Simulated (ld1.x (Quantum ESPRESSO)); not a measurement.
**Ti: generating and testing an ultrasoft potential**

Aim: build the potential from the settings below, then test how well it stands in for the atom: other configurations, scattering, ghost states and the plane-wave cutoff that it needs.

Program: ld1.x (Quantum ESPRESSO) 7.5. Reference atom: LDA (PW92), scalar-relativistic, spherical and spin-unpolarised. All values are calculated.

### Step 1. Starting point

Typed settings, in words:

| Item | Value |
| --- | --- |
| element | titanium (Ti, Z = 22) |
| type | ultrasoft |
| frozen core | [Ne] |
| valence charge | 12 |
| reference configuration | 3s2 3p6 3d2 4s2 4p0 |
| partial waves | 3s (bound): rcut 1.35, rcutus 1.50 bohr; 4s (bound): rcut 1.35, rcutus 1.50 bohr; 3p (bound): rcut 1.50, rcutus 1.80 bohr; 4p (bound, empty): rcut 1.50, rcutus 1.80 bohr; 3d (bound): rcut 1.95, rcutus 2.20 bohr; 3d channel at 0.15 Ry: rcut 1.95, rcutus 2.20 bohr |
| local potential | all-electron potential smoothed inside 1.30 bohr (lloc = -1) |
| core correction | Bessel-smoothed model core, default radius (core density twice the valence density) |
| augmentation charge | built from norm-conserving waves at rcut, not smoothed further |

The outer shells as boxes (Hund's rule for the drawing; the calculation is spin-unpolarised):

```
[Ne] core
3s [↑↓]
3p [↑↓][↑↓][↑↓]
3d [↑ ][↑ ][  ][  ][  ]
4s [↑↓]
4p [  ][  ][  ]
```

The nodes and maxima of the atom's own shells, from an earlier all-electron run, set the scale for the radii.

All-electron outer shells of the reference configuration (LDA (PW92), scalar-relativistic, ld1.x):

```json
{"shell": "2s", "level (eV)": "-535.46", "outermost node (bohr)": "0.09", "outermost maximum (bohr)": "0.27"}
{"shell": "2p", "level (eV)": "-443.97", "outermost node (bohr)": "–", "outermost maximum (bohr)": "0.22"}
{"shell": "3s", "level (eV)": "-62.27", "outermost node (bohr)": "0.40", "outermost maximum (bohr)": "0.87"}
{"shell": "3p", "level (eV)": "-38.79", "outermost node (bohr)": "0.37", "outermost maximum (bohr)": "0.90"}
{"shell": "4s", "level (eV)": "-4.59", "outermost node (bohr)": "1.25", "outermost maximum (bohr)": "2.88"}
{"shell": "3d", "level (eV)": "-4.46", "outermost node (bohr)": "–", "outermost maximum (bohr)": "0.97"}
{"shell": "4p", "level (eV)": "-1.54", "outermost node (bohr)": "1.39", "outermost maximum (bohr)": "3.80"}
```

### Step 2. The generation run

Ti.in reads:

```
 &input
   title='Ti', zed=22., rel=1, dft='PW', iswitch=3,
   config='[Ar] 3d2 4s2 4p0',
   nld=3, rlderiv=2.40, eminld=-7.0, emaxld=5.0, deld=0.02
 /
 &inputp
   pseudotype=3, tm=.true., lloc=-1, rcloc=1.30,
   nlcc=.true., new_core_ps=.true.,
   file_pseudopw='Ti.UPF', file_wfcaegen='ae.wfc', file_wfcncgen='nc.wfc', file_beta='beta', file_chi='chi', file_wfcusgen='us.wfc'
 /
6
3S  1  0   2.00   0.00  1.35  1.50  0.0
4S  2  0   2.00   0.00  1.35  1.50  0.0
3P  2  1   6.00   0.00  1.50  1.80  0.0
4P  3  1   0.00   0.00  1.50  1.80  0.0
3D  3  2   2.00   0.00  1.95  2.20  0.0
3D  3  2   0.00   0.15  1.95  2.20  0.0
 &test
   configts(1)='3s2 3p6 3d2 4s2 4p0'
 /
```

Command:

```console
$ ld1.x < Ti.in > Ti.out
```

What the program wrote to Ti.out (without the banner and most projector matrices):

```text
     Program LD1 v.7.5
     --------------------------- All-electron run ----------------------------

     Ti
     scalar relativistic calculation

     atomic number is 22.00
     dft =PW   lsd =0 sic =0 latt =0  beta=0.20 tr2=1.0E-14
     Exchange-correlation= PW
                           (   1   4   0   0   0   0   0)
     mesh =1177 r(mesh) = 100.37945 a.u. xmin = -7.00 dx = 0.01250
     1 Ry =  13.60569312 eV, c = 137.03599908

     n l     nl                  e(Ry)          e(Ha)          e(eV)
     1 0     1S 1( 2.00)      -356.9136      -178.4568     -4856.0576
     2 0     2S 1( 2.00)       -39.3559       -19.6780      -535.4643
     2 1     2P 1( 6.00)       -32.6312       -16.3156      -443.9707
     3 0     3S 1( 2.00)        -4.5766        -2.2883       -62.2674
     3 1     3P 1( 6.00)        -2.8510        -1.4255       -38.7901
     3 2     3D 1( 2.00)        -0.3281        -0.1641        -4.4642
     4 0     4S 1( 2.00)        -0.3376        -0.1688        -4.5938
     4 1     4P 1( 0.00)        -0.1129        -0.0564        -1.5355

     final scf error:  7.7E-15 reached in  36 iterations

     Etot =   -1703.448967 Ry,    -851.724484 Ha,  -23176.603900 eV

     Ekin =    1716.815150 Ry,     858.407575 Ha,   23358.460076 eV
     Encl =   -4053.596871 Ry,   -2026.798435 Ha,  -55151.995069 eV
     Eh   =     713.407969 Ry,     356.703984 Ha,    9706.409897 eV
     Exc  =     -80.075215 Ry,     -40.037608 Ha,   -1089.478805 eV

     normalization and overlap integrals

     s(1S/1S) =  1.000000  <r> =   0.0697  <r2> =    0.0065  r(max) =   0.0455
     s(2S/2S) =  1.000000  <r> =   0.3259  <r2> =    0.1256  r(max) =   0.2682
     s(2P/2P) =  1.000000  <r> =   0.2904  <r2> =    0.1041  r(max) =   0.2196
     s(3S/3S) =  1.000000  <r> =   1.0090  <r2> =    1.1762  r(max) =   0.8685
     s(3P/3P) =  1.000000  <r> =   1.0877  <r2> =    1.3974  r(max) =   0.9016
     s(3D/3D) =  1.000000  <r> =   1.6111  <r2> =    3.5340  r(max) =   0.9719
     s(4S/4S) =  1.000000  <r> =   3.4842  <r2> =   14.0130  r(max) =   2.8834
     s(4P/4P) =  1.000000  <r> =   4.7793  <r2> =   26.8602  r(max) =   3.7960

     ------------------------ End of All-electron run ------------------------

     --------------------- Generating US pseudopotential ---------------------

      Generating local potential from pseudized AE potential:
      Matching radius rcloc =   1.3000

      Local pseudo, rcloc= 1.296 Estimated cut-off energy=    14.63 Ry

      Computing core charge for nlcc:

       r > 0.52 : true rho core
      Core charge pseudized with two Bessel functions
      Integrated core pseudo-charge :   6.27

      Wfc   3S  rcut= 1.362  Using Troullier-Martins method
      Wfc-us  3S rcutus= 1.505  Estimated cut-off energy=    23.26 Ry

      Wfc   4S  rcut= 1.362  Using Troullier-Martins method
      Wfc-us  4S rcutus= 1.505  Estimated cut-off energy=    45.94 Ry

      Wfc   3P  rcut= 1.505  Using Troullier-Martins method
      Wfc-us  3P rcutus= 1.793  Estimated cut-off energy=    26.19 Ry

      Wfc   4P  rcut= 1.505  Using Troullier-Martins method
      Wfc-us  4P rcutus= 1.793  Estimated cut-off energy=    49.06 Ry

      Wfc   3D  rcut= 1.933  Using Troullier-Martins method
      Wfc-us  3D rcutus= 2.190  Estimated cut-off energy=    24.14 Ry

      Wfc   3D  rcut= 1.933  Using Troullier-Martins method
      Wfc-us  3D rcutus= 2.190  Estimated cut-off energy=    31.82 Ry

       Warning: n=2, l=1 expected 0 nodes, found 1
       Setting wfc to zero for this iteration
       (This warning will only be printed once per wavefunction)

     ------------------- End of pseudopotential generation -------------------

     [... the all-electron block is printed once more ...]


     Computing logarithmic derivative in   2.40543
     Computing logarithmic derivative in   2.40543
     Computing the partial wave expansion
     R is outside the sphere for l=    0 j= 0.00
     R is outside the sphere for l=    0 j= 0.00
     R is outside the sphere for l=    1 j= 0.00
     R is outside the sphere for l=    1 j= 0.00
     R is outside the sphere for l=    2 j= 0.00
     R is outside the sphere for l=    2 j= 0.00

     ---------------------- Testing the pseudopotential ----------------------

     Ti
     scalar relativistic calculation

     atomic number is 22.00   valence charge is 12.00
     dft =PW   lsd =0 sic =0 latt =0  beta=0.20 tr2=1.0E-14
     mesh =1177 r(mesh) = 100.37945 xmin = -7.00 dx = 0.01250

     n l     nl             e AE (Ry)        e PS (Ry)    De AE-PS (Ry)
     1 0     3S   1( 2.00)       -4.57657       -4.78396        0.20739  !
     2 1     3P   1( 6.00)       -2.85102       -3.04079        0.18977  !
     3 2     3D   1( 2.00)       -0.32811       -0.45174        0.12363  !
     2 0     4S   1( 2.00)       -0.33764       -0.29926       -0.03838  !
     3 1     4P   1( 0.00)       -0.11286       -0.11694        0.00408

     eps = 9.1E-16  iter = 39

     Etot =   -1703.448967 Ry,    -851.724484 Ha,  -23176.603900 eV
     Etotps =  -139.562549 Ry,     -69.781274 Ha,   -1898.845213 eV

     Ekin =      39.851498 Ry,      19.925749 Ha,     542.207254 eV
     Encl =    -241.746543 Ry,    -120.873271 Ha,   -3289.129273 eV
     Ehrt =      90.960760 Ry,      45.480380 Ha,    1237.584193 eV
     Ecxc =     -38.523798 Ry,     -19.261899 Ha,    -524.142968 eV
     (Ecc =     -23.019800 Ry,     -11.509900 Ha,    -313.200339 eV)
     Epseu=       9.895533 Ry,       4.947766 Ha,     134.635581 eV

     ---------------------- End of pseudopotential test ----------------------
```

Run time: 3.8 s. Hardware: 1 thread of Neoverse-V2, shared host. This counts the later configuration tests of the new file too.

All-electron and pseudo partial waves u(r) = r·R(r), from the program's wave files:

```
r (bohr)    4p AE    4p PS    4s AE    4s PS
   0.110   0.0910  -0.0195   0.0416  -0.1315
   0.220   0.0990  -0.0736   0.1597  -0.2485
   0.330   0.0252  -0.1502   0.0784  -0.3387
   0.440  -0.0640  -0.2326  -0.0652  -0.3942
   0.550  -0.1347  -0.3034  -0.1848  -0.4122
   0.660  -0.1764  -0.3481  -0.2514  -0.3948
   0.770  -0.1901  -0.3588  -0.2651  -0.3481
   0.880  -0.1811  -0.3348  -0.2373  -0.2803
   0.990  -0.1556  -0.2822  -0.1809  -0.1999
   1.100  -0.1192  -0.2114  -0.1077  -0.1140
   1.210  -0.0760  -0.1339  -0.0264  -0.0275
   1.320  -0.0294  -0.0594   0.0565   0.0567
   1.430   0.0182   0.0065   0.1370   0.1370
   1.540   0.0654   0.0625   0.2122   0.2122
   1.650   0.1110   0.1108   0.2806   0.2806
   1.760   0.1544   0.1544   0.3416   0.3416
   1.870   0.1950   0.1950   0.3949   0.3949
   1.980   0.2327   0.2327   0.4406   0.4406
   2.090   0.2674   0.2674   0.4790   0.4790
   2.200   0.2991   0.2991   0.5107   0.5107
   2.310   0.3278   0.3278   0.5362   0.5362
   2.420   0.3537   0.3537   0.5560   0.5560
   2.530   0.3767   0.3767   0.5705   0.5705
   2.640   0.3971   0.3971   0.5806   0.5806
   2.750   0.4150   0.4150   0.5865   0.5865
   2.860   0.4306   0.4306   0.5887   0.5887
```

(Part 1 of 2 ends here.)
